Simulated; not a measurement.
# SiW2: a trial structure relaxed, part 2 of 4

Aim: relax SiW2 from this start, cuprite type (Pn-3m, No. 224), and see where it ends.

DFT PBE, scalar-relativistic, plane waves, PAW. Earlier steps stand in the parts before.

### 3 Rough relaxation on the coarse mesh


Edit input.yaml of step 2 so:

```diff
@@ -25 +25,6 @@
   eigenvalues: true
+relax:
+  adjacent_minimum: "off"
+  f_tol: 0.04
+  max_steps: 70
+  cell: { stress_tol: 0.4 }
```

Command:

```console
$ dft run input.yaml --threads 1 --pin off --max-ram 2560MiB --backend cpu --events-out ev --progress --plain --runs-dir out
```

The log of the run:

```text
Warning: RAYON_NUM_THREADS=1 ignored (pool sized by the plan → 1); use --threads N
Engine: dft, x86_64-unknown-linux-gnu
Pseudopotentials: kind: paw
Pseudopotential: Si, paw, valence charge 4, recommended cutoff 420 eV (normal), Si.paw
Pseudopotential: W, paw, valence charge 14, recommended cutoff 420 eV (normal), W.paw
Functional definition: PBE
  parameter kappa = 0.804
  parameter beta = 0.06672455060314922
  exchange = pbe_x(kappa = kappa, mu = beta*pi^2/3)
  correlation = pbe_c(beta = beta)
Crystal: 6 atoms, lattice volume = 106.001 Å³
Basis set: ecut = 420 eV, 2103 PW (Γ), exchange–correlation on 64×64×64 points (8 copies of the dense FFT grid, shifted against one another)
Bands: 39, of which v1, the nominal top of the filled ones, is band 32 counted from 1 (31 counted from 0)
Symmetry: 48 space group operations
Space group: Pn-3m (ITA 224), of the structure as read, at distance tolerance 4.7e-5 Å
k-points: 10 of 64
Non-local potential: Si, projectors of the file, l = 0: 2, l = 1: 2, l = 2: 2
Non-local potential: W, projectors of the file, l = 0: 3, l = 1: 2, l = 2: 2, l = 3: 1
PAW form: soft (Blöchl's): semilocal exchange-correlation on the pseudo side does not see the compensation charge
PAW one-centre angular grid: Si, 110 points (default); XC on 64 Gauss nodes
PAW one-centre angular grid: W, 590 points (default); XC on 64 Gauss nodes
Initial density: superposition of atomic densities (neutral atoms: chi_scale 0, normalization atom), corrected by the library's trained network
Initial wavefunctions: pseudopotential atomic-orbital guess
Functional: x = pbe(κ = 0.804, μ = 0.2195149727645171), c = pbe(β = 0.06672455060314922)
SCF iter   1: F=—  HF=-42790.442680 eV  |F-HF|=—  |Δ(HF+E_count)|=         —  Δρ=6.67e-3  dr2=4.44e-2  ethr=1.77e-3  ⟨swp⟩=5.0  Hψ=1553  notcnv=0
preconditioner: auto → Resta (q_TF=auto, 2.508 Å⁻¹)  ε∞=20.2  [insulator: Δε(μ)=0.104 eV  Ē_g=4.659 eV  σ=0.100 eV  W_gap=0.50  n_scr=26 (ndim 8)  ℏωp=20.4 eV  f_vac=0.000  D(μ)=9.78/eV (n_scr^D=122)  ε∞_Penn≈20.2]
SCF iter   2: F=—  HF=-42790.437342 eV  |F-HF|=—  |Δ(HF+E_count)|=   5.34e-3  Δρ=3.92e-3  dr2=1.71e-2  ethr=6.94e-5  ⟨swp⟩=1.1  Hψ=472  notcnv=0
SCF iter   3: F=—  HF=-42790.433702 eV  |F-HF|=—  |Δ(HF+E_count)|=   3.64e-3  Δρ=7.69e-4  dr2=4.21e-4  ethr=2.67e-5  ⟨swp⟩=2.0  Hψ=517  notcnv=0
SCF iter   4: F=—  HF=-42790.433600 eV  |F-HF|=—  |Δ(HF+E_count)|=   1.02e-4  Δρ=1.67e-4  dr2=2.05e-5  ethr=6.57e-7  ⟨swp⟩=2.5  Hψ=698  notcnv=0
SCF iter   5: F=—  HF=-42790.433731 eV  |F-HF|=—  |Δ(HF+E_count)|=   1.31e-4  Δρ=3.35e-5  dr2=1.26e-6  ethr=3.20e-8  ⟨swp⟩=2.4  Hψ=521  notcnv=0
SCF iter   6: F=-42790.433731 eV  HF=-42790.433731 eV  |F-HF|=3.19e-8  |Δ(HF+E_count)|=   1.95e-8  Δρ=7.59e-6  dr2=6.88e-8  ethr=1.56e-10  ⟨swp⟩=9.0  Hψ=1605  notcnv=0
SCF 1 converged in 6 iterations: F = -42790.433731 eV  dr2 = 6.88e-8
relax step   1: F+E_penalty+E_count = -42790.43373113 eV  Δ(F+E_penalty+E_count) = +0.000e0 eV  max|allowed force component| = 2.313e-18 eV/Å  Δτ_max = 0.0000 Å  P = +40.422 GPa  Ω = 106.001 Å³  (6 SCF iters, dr2 threshold 1.00e-7 eV, accepted)
Crystal: 6 atoms, lattice volume = 122.271 Å³
Basis set: ecut = 420 eV, 2373 PW (Γ), exchange–correlation on 64×64×64 points (8 copies of the dense FFT grid, shifted against one another)
Initial density: handed on by an earlier stage of this run
Initial wavefunctions: those handed on with the density
iter 1 solved again at ethr=7.06e-4 eV; its pass at ethr=3.10e-3 eV (dr2=4.52e-1 eV) is discarded
SCF iter   1: F=—  HF=-42793.065215 eV  |F-HF|=—  |Δ(HF+E_count)|=         —  Δρ=1.41e-2  dr2=4.52e-1  ethr=7.06e-4  ⟨swp⟩=1.0  Hψ=2095  notcnv=0
preconditioner: auto → Kerker (q_TF=auto, 2.449 Å⁻¹)  [metal: Δε(μ)=0.025 eV  Ē_g=4.017 eV  σ=0.100 eV  W_gap=0.14  n_scr=26 (ndim 8)  ℏωp=19.0 eV  f_vac=0.000  D(μ)=8.33/eV (n_scr^D=80)]
SCF iter   2: F=—  HF=-42792.961501 eV  |F-HF|=—  |Δ(HF+E_count)|=   1.04e-1  Δρ=7.46e-3  dr2=1.36e-1  ethr=7.06e-4  ⟨swp⟩=1.1  Hψ=393  notcnv=0
SCF iter   3: F=—  HF=-42792.919631 eV  |F-HF|=—  |Δ(HF+E_count)|=   4.19e-2  Δρ=1.26e-3  dr2=2.25e-3  ethr=2.13e-4  ⟨swp⟩=2.0  Hψ=545  notcnv=0
SCF iter   4: F=—  HF=-42792.919172 eV  |F-HF|=—  |Δ(HF+E_count)|=   4.59e-4  Δρ=2.45e-4  dr2=7.11e-5  ethr=3.52e-6  ⟨swp⟩=2.1  Hψ=620  notcnv=0
SCF iter   5: F=—  HF=-42792.919644 eV  |F-HF|=—  |Δ(HF+E_count)|=   4.73e-4  Δρ=6.21e-5  dr2=4.13e-6  ethr=1.11e-7  ⟨swp⟩=2.5  Hψ=637  notcnv=0
SCF iter   6: F=-42792.919646 eV  HF=-42792.919646 eV  |F-HF|=3.24e-8  |Δ(HF+E_count)|=   1.75e-6  Δρ=1.48e-5  dr2=3.40e-7  ethr=9.37e-10  ⟨swp⟩=7.5  Hψ=1555  notcnv=0
SCF 2 converged in 6 iterations: F = -42792.919646 eV  dr2 = 3.40e-7
relax step   2: F+E_penalty+E_count = -42792.91964613 eV  Δ(F+E_penalty+E_count) = -2.486e0 eV  max|allowed force component| = 6.939e-17 eV/Å  Δτ_max = 0.0000 Å  P = +11.695 GPa  Ω = 122.271 Å³  energy of the carried Pulay correction = -4.198e-3 eV  (6 SCF iters, dr2 threshold 6.00e-7 eV, accepted)
Crystal: 6 atoms, lattice volume = 130.404 Å³
Basis set: ecut = 420 eV, 2517 PW (Γ), exchange–correlation on 64×64×64 points (8 copies of the dense FFT grid, shifted against one another)
iter 1 solved again at ethr=1.30e-4 eV; its pass at ethr=3.10e-3 eV (dr2=8.30e-2 eV) is discarded
SCF iter   1: F=—  HF=-42793.302477 eV  |F-HF|=—  |Δ(HF+E_count)|=         —  Δρ=5.82e-3  dr2=8.49e-2  ethr=1.30e-4  ⟨swp⟩=1.0  Hψ=1830  notcnv=0
preconditioner: auto → Kerker (q_TF=auto, 2.423 Å⁻¹)  [metal: Δε(μ)=0.094 eV  Ē_g=3.812 eV  σ=0.100 eV  W_gap=0.44  n_scr=26 (ndim 8)  ℏωp=18.4 eV  f_vac=0.000  D(μ)=8.45/eV (n_scr^D=80)]
SCF iter   2: F=—  HF=-42793.283198 eV  |F-HF|=—  |Δ(HF+E_count)|=   1.93e-2  Δρ=2.98e-3  dr2=2.43e-2  ethr=1.30e-4  ⟨swp⟩=1.4  Hψ=398  notcnv=0
SCF iter   3: F=—  HF=-42793.276231 eV  |F-HF|=—  |Δ(HF+E_count)|=   6.97e-3  Δρ=5.18e-4  dr2=3.55e-4  ethr=3.80e-5  ⟨swp⟩=2.0  Hψ=523  notcnv=0
SCF iter   4: F=—  HF=-42793.276802 eV  |F-HF|=—  |Δ(HF+E_count)|=   5.71e-4  Δρ=9.19e-5  dr2=1.37e-5  ethr=5.55e-7  ⟨swp⟩=2.0  Hψ=545  notcnv=0
SCF iter   5: F=—  HF=-42793.276804 eV  |F-HF|=—  |Δ(HF+E_count)|=   2.60e-6  Δρ=2.27e-5  dr2=7.82e-7  ethr=2.14e-8  ⟨swp⟩=2.2  Hψ=594  notcnv=0
SCF iter   6: F=-42793.276805 eV  HF=-42793.276805 eV  |F-HF|=3.76e-9  |Δ(HF+E_count)|=   2.53e-7  Δρ=4.60e-6  dr2=3.13e-8  ethr=9.37e-10  ⟨swp⟩=5.9  Hψ=1513  notcnv=0
SCF 3 converged in 6 iterations: F = -42793.276805 eV  dr2 = 3.13e-8
relax step   3: F+E_penalty+E_count = -42793.27680468 eV  Δ(F+E_penalty+E_count) = -3.572e-1 eV  max|allowed force component| = 2.390e-17 eV/Å  Δτ_max = 0.0000 Å  P = +2.908 GPa  Ω = 130.404 Å³  energy of the carried Pulay correction = -6.081e-3 eV  (6 SCF iters, dr2 threshold 6.00e-7 eV, accepted)
Crystal: 6 atoms, lattice volume = 133.338 Å³
Basis set: ecut = 420 eV, 2553 PW (Γ), exchange–correlation on 64×64×64 points (8 copies of the dense FFT grid, shifted against one another)
iter 1 solved again at ethr=1.52e-5 eV; its pass at ethr=3.10e-3 eV (dr2=9.75e-3 eV) is discarded
SCF iter   1: F=—  HF=-42793.307892 eV  |F-HF|=—  |Δ(HF+E_count)|=         —  Δρ=1.96e-3  dr2=9.85e-3  ethr=1.52e-5  ⟨swp⟩=1.0  Hψ=1852  notcnv=0
preconditioner: auto → Kerker (q_TF=auto, 2.414 Å⁻¹)  [metal: Δε(μ)=0.101 eV  Ē_g=3.756 eV  σ=0.100 eV  W_gap=0.47  n_scr=26 (ndim 8)  ℏωp=18.2 eV  f_vac=0.000  D(μ)=8.88/eV (n_scr^D=80)]
SCF iter   2: F=—  HF=-42793.305679 eV  |F-HF|=—  |Δ(HF+E_count)|=   2.21e-3  Δρ=9.64e-4  dr2=2.60e-3  ethr=1.52e-5  ⟨swp⟩=1.5  Hψ=400  notcnv=0
SCF iter   3: F=—  HF=-42793.304920 eV  |F-HF|=—  |Δ(HF+E_count)|=   7.59e-4  Δρ=1.81e-4  dr2=5.59e-5  ethr=4.06e-6  ⟨swp⟩=2.0  Hψ=510  notcnv=0
SCF iter   4: F=—  HF=-42793.305560 eV  |F-HF|=—  |Δ(HF+E_count)|=   6.41e-4  Δρ=3.59e-5  dr2=1.97e-6  ethr=8.73e-8  ⟨swp⟩=2.0  Hψ=532  notcnv=0
iter 5 did not close the SCF: its close was put off for the readings that it lacked (scf_convergence_deferred on its scf_iter line)
SCF iter   5: F=-42793.305561 eV  HF=-42793.305560 eV  |F-HF|=5.14e-8  |Δ(HF+E_count)|=   9.55e-8  Δρ=1.05e-5  dr2=1.40e-7  ethr=3.07e-9  ⟨swp⟩=2.0  Hψ=534  notcnv=0
SCF iter   6: F=-42793.305561 eV  HF=-42793.305561 eV  |F-HF|=1.71e-9  |Δ(HF+E_count)|=   6.02e-8  Δρ=2.42e-6  dr2=1.05e-8  ethr=2.18e-10  ⟨swp⟩=2.2  Hψ=1247  notcnv=0
SCF 4 converged in 6 iterations: F = -42793.305561 eV  dr2 = 1.05e-8
relax step   4: F+E_penalty+E_count = -42793.30556053 eV  Δ(F+E_penalty+E_count) = -2.876e-2 eV  max|allowed force component| = 2.776e-17 eV/Å  Δτ_max = 0.0000 Å  P = +0.350 GPa  Ω = 133.338 Å³  energy of the carried Pulay correction = -6.729e-3 eV  (6 SCF iters, dr2 threshold 6.00e-7 eV, accepted)
Basis set: ecut = 420 eV, 2553 PW (Γ), exchange–correlation on 72×72×72 points (8 copies of the dense FFT grid, shifted against one another)
Initial wavefunctions: pseudopotential atomic-orbital guess (no wavefunctions were taken with the density)
iter 1 solved again at ethr=4.54e-7 eV; its pass at ethr=3.10e-3 eV (dr2=2.90e-4 eV) is discarded
SCF iter   1: F=—  HF=-42793.316743 eV  |F-HF|=—  |Δ(HF+E_count)|=         —  Δρ=3.72e-4  dr2=1.21e-5  ethr=4.54e-7  ⟨swp⟩=3.0  Hψ=2480  notcnv=0
preconditioner: auto → Kerker (q_TF=auto, 2.414 Å⁻¹)  [metal: Δε(μ)=0.105 eV  Ē_g=3.769 eV  σ=0.100 eV  W_gap=0.49  n_scr=26 (ndim 8)  ℏωp=18.2 eV  f_vac=0.000  D(μ)=9.09/eV (n_scr^D=92)]
SCF iter   2: F=—  HF=-42793.316996 eV  |F-HF|=—  |Δ(HF+E_count)|=   2.53e-4  Δρ=1.94e-4  dr2=3.63e-6  ethr=1.89e-8  ⟨swp⟩=2.6  Hψ=521  notcnv=0
SCF iter   3: F=—  HF=-42793.317108 eV  |F-HF|=—  |Δ(HF+E_count)|=   1.12e-4  Δρ=5.78e-6  dr2=9.94e-9  ethr=5.66e-9  ⟨swp⟩=2.0  Hψ=547  notcnv=0
iter 4 did not close the SCF: its close was put off for the readings that it lacked (scf_convergence_deferred on its scf_iter line)
SCF iter   4: F=-42793.317108 eV  HF=-42793.317108 eV  |F-HF|=0.00e0  |Δ(HF+E_count)|=   9.41e-8  Δρ=6.88e-7  dr2=5.95e-10  ethr=1.55e-11  ⟨swp⟩=2.0  Hψ=709  notcnv=0
iter 5 did not close the SCF: its close was put off for the readings that it lacked (scf_convergence_deferred on its scf_iter line)
SCF iter   5: F=-42793.317108 eV  HF=-42793.317108 eV  |F-HF|=1.46e-11  |Δ(HF+E_count)|=  2.33e-10  Δρ=1.91e-7  dr2=5.71e-11  ethr=1.00e-12  ⟨swp⟩=2.0  Hψ=537  notcnv=0
SCF iter   6: F=-42793.317108 eV  HF=-42793.317108 eV  |F-HF|=2.91e-11  |Δ(HF+E_count)|=  2.91e-11  Δρ=6.30e-8  dr2=7.11e-12  ethr=1.00e-12  ⟨swp⟩=2.0  Hψ=898  notcnv=0
SCF 5 converged in 6 iterations: F = -42793.317108 eV  dr2 = 7.11e-12
relax step   5: F+E_penalty+E_count = -42793.31710815 eV  Δ(F+E_penalty+E_count) = -1.155e-2 eV  max|allowed force component| = 2.544e-17 eV/Å  Δτ_max = 0.0000 Å  P = +0.439 GPa  Ω = 133.338 Å³  stress off target by 4.39e-1 GPa  SCF on the basis re-selected at this cell (its energy is not comparable with the rows above)  (6 SCF iters)
basis re-selected at this cell: Δ(F+E_penalty+E_count) = -1.155e-2 eV, ΔP = +0.089 GPa vs the last step (what re-selecting the basis moved, of the pressure what is left beyond the Pulay correction that the steps carried, after the strain that the cell walked since its last selection, with what the two solves' SCF thresholds leave and, on support functions, any second-order correction that the steps lacked; it is no measure of the basis error at this ecutwfc). The dense FFT grid was sized anew with the basis: this SCF ran on 36×36×36 points, the steps before it on 32×32×32, so part of this shift can come from that change (see relax.cell in the input reference). This SCF's stress stands 4.39e-1 GPa from its target on what of the cell is left free (relax.cell.stress_tol is 4.00e-1 GPa) and its largest allowed force component is 2.54e-17 eV/Å (relax.f_tol is 4.00e-2 eV/Å): not within both, so this SCF does not close the relaxation
Crystal: 6 atoms, lattice volume = 133.873 Å³
Basis set: ecut = 420 eV, 2601 PW (Γ), exchange–correlation on 72×72×72 points (8 copies of the dense FFT grid, shifted against one another)
iter 1 solved again at ethr=4.52e-7 eV; its pass at ethr=3.10e-3 eV (dr2=2.89e-4 eV) is discarded
SCF iter   1: F=—  HF=-42793.317896 eV  |F-HF|=—  |Δ(HF+E_count)|=         —  Δρ=3.50e-4  dr2=3.16e-4  ethr=4.52e-7  ⟨swp⟩=2.0  Hψ=1710  notcnv=0
preconditioner: auto → Kerker (q_TF=auto, 2.413 Å⁻¹)  [metal: Δε(μ)=0.104 eV  Ē_g=3.752 eV  σ=0.100 eV  W_gap=0.49  n_scr=26 (ndim 8)  ℏωp=18.2 eV  f_vac=0.000  D(μ)=9.07/eV (n_scr^D=92)]
SCF iter   2: F=—  HF=-42793.317765 eV  |F-HF|=—  |Δ(HF+E_count)|=   1.31e-4  Δρ=1.68e-4  dr2=7.84e-5  ethr=4.52e-7  ⟨swp⟩=1.8  Hψ=426  notcnv=0
SCF iter   3: F=—  HF=-42793.317741 eV  |F-HF|=—  |Δ(HF+E_count)|=   2.37e-5  Δρ=3.42e-5  dr2=2.48e-6  ethr=1.22e-7  ⟨swp⟩=2.1  Hψ=500  notcnv=0
iter 4 did not close the SCF: its close was put off for the readings that it lacked (scf_convergence_deferred on its scf_iter line)
SCF iter   4: F=-42793.317741 eV  HF=-42793.317741 eV  |F-HF|=4.22e-8  |Δ(HF+E_count)|=   7.32e-7  Δρ=8.37e-6  dr2=1.19e-7  ethr=3.88e-9  ⟨swp⟩=2.0  Hψ=531  notcnv=0
iter 5 did not close the SCF: its close was put off for the readings that it lacked (scf_convergence_deferred on its scf_iter line)
SCF iter   5: F=-42793.317741 eV  HF=-42793.317741 eV  |F-HF|=7.28e-10  |Δ(HF+E_count)|=   1.52e-8  Δρ=2.59e-6  dr2=9.10e-9  ethr=1.87e-10  ⟨swp⟩=2.6  Hψ=695  notcnv=0
SCF iter   6: F=-42793.317741 eV  HF=-42793.317741 eV  |F-HF|=1.38e-10  |Δ(HF+E_count)|=   2.23e-9  Δρ=5.54e-7  dr2=4.72e-10  ethr=1.42e-11  ⟨swp⟩=1.7  Hψ=1008  notcnv=0
SCF 6 converged in 6 iterations: F = -42793.317741 eV  dr2 = 4.72e-10
relax step   6: F+E_penalty+E_count = -42793.31774073 eV  Δ(F+E_penalty+E_count) = -6.326e-4 eV  max|allowed force component| = 3.662e-17 eV/Å  Δτ_max = 0.0000 Å  P = +0.007 GPa  Ω = 133.873 Å³  energy of the carried Pulay correction = -1.084e-4 eV  (6 SCF iters, dr2 threshold 4.81e-7 eV, accepted)
iter 1 solved again at ethr=4.78e-7 eV; its pass at ethr=3.10e-3 eV (dr2=3.06e-4 eV) is discarded
SCF iter   1: F=—  HF=-42793.317868 eV  |F-HF|=—  |Δ(HF+E_count)|=         —  Δρ=6.27e-5  dr2=1.20e-7  ethr=4.78e-7  ⟨swp⟩=3.1  Hψ=2478  notcnv=0
eigensolver tolerance schedule: the retry pair's looser diagonalisation over-reported the residual by 2547.28 of it (diagonalisation noise at 0.65 of the residual, at the tolerance the schedule requests for it); recorded, not acted on — ethr = c·dr2/N_el stays at c = 1.0e-1
preconditioner: auto → Kerker (q_TF=auto, 2.413 Å⁻¹)  [metal: Δε(μ)=0.105 eV  Ē_g=3.755 eV  σ=0.100 eV  W_gap=0.49  n_scr=26 (ndim 8)  ℏωp=18.2 eV  f_vac=0.000  D(μ)=9.11/eV (n_scr^D=92)]
SCF iter   2: F=—  HF=-42793.317832 eV  |F-HF|=—  |Δ(HF+E_count)|=   3.58e-5  Δρ=3.18e-5  dr2=3.20e-8  ethr=1.88e-10  ⟨swp⟩=3.0  Hψ=821  notcnv=0
iter 3 did not close the SCF: its close was put off for the readings that it lacked (scf_convergence_deferred on its scf_iter line)
SCF iter   3: F=-42793.317839 eV  HF=-42793.317839 eV  |F-HF|=3.48e-8  |Δ(HF+E_count)|=   7.53e-6  Δρ=2.29e-6  dr2=8.72e-10  ethr=5.01e-11  ⟨swp⟩=1.6  Hψ=450  notcnv=0
iter 4 did not close the SCF: its close was put off for the readings that it lacked (scf_convergence_deferred on its scf_iter line)
SCF iter   4: F=-42793.317839 eV  HF=-42793.317839 eV  |F-HF|=4.37e-11  |Δ(HF+E_count)|=   3.52e-8  Δρ=2.73e-7  dr2=1.09e-10  ethr=1.36e-12  ⟨swp⟩=2.0  Hψ=522  notcnv=0
iter 5 did not close the SCF: its close was put off for the readings that it lacked (scf_convergence_deferred on its scf_iter line)
SCF iter   5: F=-42793.317839 eV  HF=-42793.317839 eV  |F-HF|=0.00e0  |Δ(HF+E_count)|=  1.46e-11  Δρ=8.93e-8  dr2=1.40e-11  ethr=1.00e-12  ⟨swp⟩=1.0  Hψ=390  notcnv=0
iter 6 did not close the SCF: its close was put off for the readings that it lacked (scf_convergence_deferred on its scf_iter line)
SCF iter   6: F=-42793.317839 eV  HF=-42793.317839 eV  |F-HF|=7.28e-12  |Δ(HF+E_count)|=  2.18e-11  Δρ=1.81e-8  dr2=4.48e-13  ethr=1.00e-12  ⟨swp⟩=1.0  Hψ=390  notcnv=0
SCF iter   7: F=-42793.317839 eV  HF=-42793.317839 eV  |F-HF|=7.28e-12  |Δ(HF+E_count)|=  2.91e-11  Δρ=7.73e-9  dr2=1.03e-13  ethr=1.00e-12  ⟨swp⟩=1.0  Hψ=820  notcnv=0
SCF 7 converged in 7 iterations: F = -42793.317839 eV  dr2 = 1.03e-13
relax step   7: F+E_penalty+E_count = -42793.31783939 eV  Δ(F+E_penalty+E_count) = -9.866e-5 eV  max|allowed force component| = 3.701e-17 eV/Å  Δτ_max = 0.0000 Å  P = +0.007 GPa  Ω = 133.873 Å³  stress off target by 6.83e-3 GPa  SCF on the basis re-selected at this cell (its energy is not comparable with the rows above)  (7 SCF iters)
basis re-selected at this cell: Δ(F+E_penalty+E_count) = -9.866e-5 eV, ΔP = -0.000 GPa vs the last step (what re-selecting the basis moved, of the pressure what is left beyond the Pulay correction that the steps carried, after the strain that the cell walked since its last selection, with what the two solves' SCF thresholds leave and, on support functions, any second-order correction that the steps lacked; it is no measure of the basis error at this ecutwfc). This SCF's stress stands 6.83e-3 GPa from its target on what of the cell is left free (relax.cell.stress_tol is 4.00e-1 GPa) and its largest allowed force component is 3.70e-17 eV/Å (relax.f_tol is 4.00e-2 eV/Å): within both
SCF converged after 7 iterations
Free energy (F): -42793.317839 eV
Harris-Foulkes:  -42793.317839 eV  (|F-HF|=7.28e-12)
Internal energy: -42793.272269 eV  (E = F + TS)
E sigma→0 (E₀):  -42793.295054 eV
Entropy (-TS):   -0.045570 eV (-7.595 meV/atom)
Fermi energy:    11.212965 eV
--- Per-component energies (eV) ---
  E_band       = -886.332349
  E_kinetic    = 1867.955662
  E_local      = -4339.564570  (includes V_loc(G=0)·N_el)
  E_nonlocal   = 70.907908
  E_hartree    = 1526.841460
  E_xc         = -1165.136266
  E_vxc        = -1030.965349  (∫ρ·V_xc dr)
  E_paw        = -35278.535190  (= ΣΔE_a)
  E_vpaw       = -508.348721  (= ΣTr[D̂ρ^β])
  E_aug_tail   = -0.000203  (compensation charges beyond the density's cutoff)
  E_ewald      = -5475.741070
  E_smearing   = -0.045570  (= −TS)
  E_closure    = 0.000000  (closes the sum)
  Σ components = -42793.317839   (vs F -42793.317839, Δ=0.00e0)
--- Forces (eV/Å), atoms counted from 1 ---
  atom   1  Si    -0.00000000    -0.00000000    -0.00000000
  atom   2  Si     0.00000000    -0.00000000     0.00000000
  atom   3  W      0.00000000    -0.00000000     0.00000000
  atom   4  W     -0.00000000    -0.00000000    -0.00000000
  atom   5  W      0.00000000     0.00000000    -0.00000000
  atom   6  W      0.00000000     0.00000000     0.00000000
  max |Σ_I F_I| component: 4.63e-18 eV/Å
--- Stress (GPa, compression-positive) ---
        0.006830       0.000000       0.000000
        0.000000       0.006830      -0.000000
        0.000000      -0.000000       0.006830
  P = ⅓ Tr σ = 0.0068 GPa (0.068 kbar)
--- Band table (eV; the first three rows and the last of 10) ---
  k-point 0: bands = ["-62.8588", "-62.8544", "-62.8544", "-62.8544", "-27.2707", "-27.1801", "-27.1801", "-27.1801", "-27.1126", "-27.1126", "-27.0633", "-27.0633", "-27.0633", "-27.0431", "-27.0431", "-27.0431", "1.1517", "5.2059", "6.2830", "6.2830", "6.2830", "7.5378", "8.9366", "8.9366", "9.5575", "9.5575", "9.5575", "11.6083", "11.6083", "11.9082", "11.9082", "11.9082", "11.9714", "11.9714", "12.0537", "12.0537", "12.0537", "12.5604", "12.5604"]
  k-point 1: bands = ["-62.8581", "-62.8550", "-62.8544", "-62.8544", "-27.2572", "-27.1931", "-27.1791", "-27.1791", "-27.1054", "-27.1030", "-27.0705", "-27.0615", "-27.0615", "-27.0540", "-27.0462", "-27.0462", "1.5172", "4.0131", "6.6487", "6.6487", "7.2116", "7.7581", "8.9048", "9.0552", "9.0552", "9.1586", "9.6094", "10.8994", "11.0079", "11.0264", "11.0264", "11.1916", "11.7470", "11.8868", "12.0580", "12.0580", "12.2359", "12.5053", "12.8872"]
  k-point 2: bands = ["-62.8566", "-62.8566", "-62.8544", "-62.8544", "-27.2249", "-27.2249", "-27.1781", "-27.1781", "-27.0880", "-27.0880", "-27.0790", "-27.0790", "-27.0584", "-27.0584", "-27.0504", "-27.0504", "2.5451", "2.5451", "7.4545", "7.4545", "7.9724", "7.9724", "7.9762", "7.9762", "9.0229", "9.0229", "9.8225", "9.8225", "10.7846", "10.7846", "11.3724", "11.3724", "11.4425", "11.4425", "12.0971", "12.0971", "12.1077", "12.1077", "12.6557"]
  k-point 9: bands = ["-62.8558", "-62.8554", "-62.8554", "-62.8554", "-27.2747", "-27.1855", "-27.1855", "-27.1855", "-27.0993", "-27.0993", "-27.0993", "-27.0484", "-27.0484", "-27.0444", "-27.0444", "-27.0444", "1.7544", "4.8218", "6.4080", "6.4080", "6.4080", "9.1353", "9.1353", "9.1353", "9.3366", "9.3366", "9.3366", "9.7963", "9.7963", "10.9859", "10.9859", "10.9859", "11.3094", "11.3094", "11.3094", "12.6215", "12.6215", "12.6215", "13.0206"]
--- Relaxed structure (5 steps of the walk, 5 accepted, 2 SCFs on fresh bases) ---
  F+E_penalty+E_count = -42793.31783939 eV   max|allowed force component| = 3.701e-17 eV/Å   (the final SCF, on the basis selected at the relaxed cell)
  cell:  # Å, volume = 133.8731 Å³
    - [5.115614697784554, 2.5197583439066337e-33, -1.300002712461384e-33]
    - [9.790143883968448e-34, 5.115614697784554, -3.209883240645393e-34]
    - [-1.5567933717130158e-33, -3.209883240645393e-34, 5.115614697784554]
  atoms:
    - { symbol: Si, position: [-8.042273799411287e-34, 9.816549593598137e-35, -4.5003236129571563e-35] }
    - { symbol: Si, position: [0.5, 0.5, 0.5] }
    - { symbol: W, position: [0.25, 0.25, 0.25] }
    - { symbol: W, position: [0.25, 0.7500000000000001, 0.7500000000000001] }
    - { symbol: W, position: [0.7500000000000001, 0.7500000000000001, 0.25] }
    - { symbol: W, position: [0.7500000000000001, 0.25, 0.7500000000000001] }
```

Wall time 28 s (1 thread of Intel Xeon Platinum 8259CL at 2.50GHz (Skylake/Cascade Lake), shared host); peak memory 0.45 GiB.

Relaxation path:

| step | energy from step 1 (eV/cell) | largest force component (eV/Å) | pressure (GPa) | volume (Å³) |
| --- | --- | --- | --- | --- |
| 1 | 0.0000 | 0.0000 | 40.42 | 106.00 |
| 2 | -2.4859 | 0.0000 | 11.70 | 122.27 |
| 3 | -2.8431 | 0.0000 | 2.91 | 130.40 |
| 4 | -2.8718 | 0.0000 | 0.35 | 133.34 |
| 5 | -2.8834 | 0.0000 | 0.44 | 133.34 |
| 6 | -2.8840 | 0.0000 | 0.01 | 133.87 |
| 7 | -2.8841 | 0.0000 | 0.01 | 133.87 |

Step 1 is the start. Steps 5, 7 each repeat the geometry before them on a plane-wave basis chosen anew, so the energy can jump there without any move.

|  | before | after | change |
| --- | --- | --- | --- |
| a (Å) | 4.733 | 5.116 | +8.1 % |
| b (Å) | 4.733 | 5.116 | +8.1 % |
| c (Å) | 4.733 | 5.116 | +8.1 % |
| volume (Å³/atom) | 17.67 | 22.31 | +26.3 % |
| shortest distance (Å) | 2.049 | 2.215 | +8.1 % |
| space group (0.01 Å) | Pn-3m | Pn-3m | same |

The run keeps the 48 symmetry operations of the start, so it could not have lowered the symmetry.

[end of part 2 of 4]
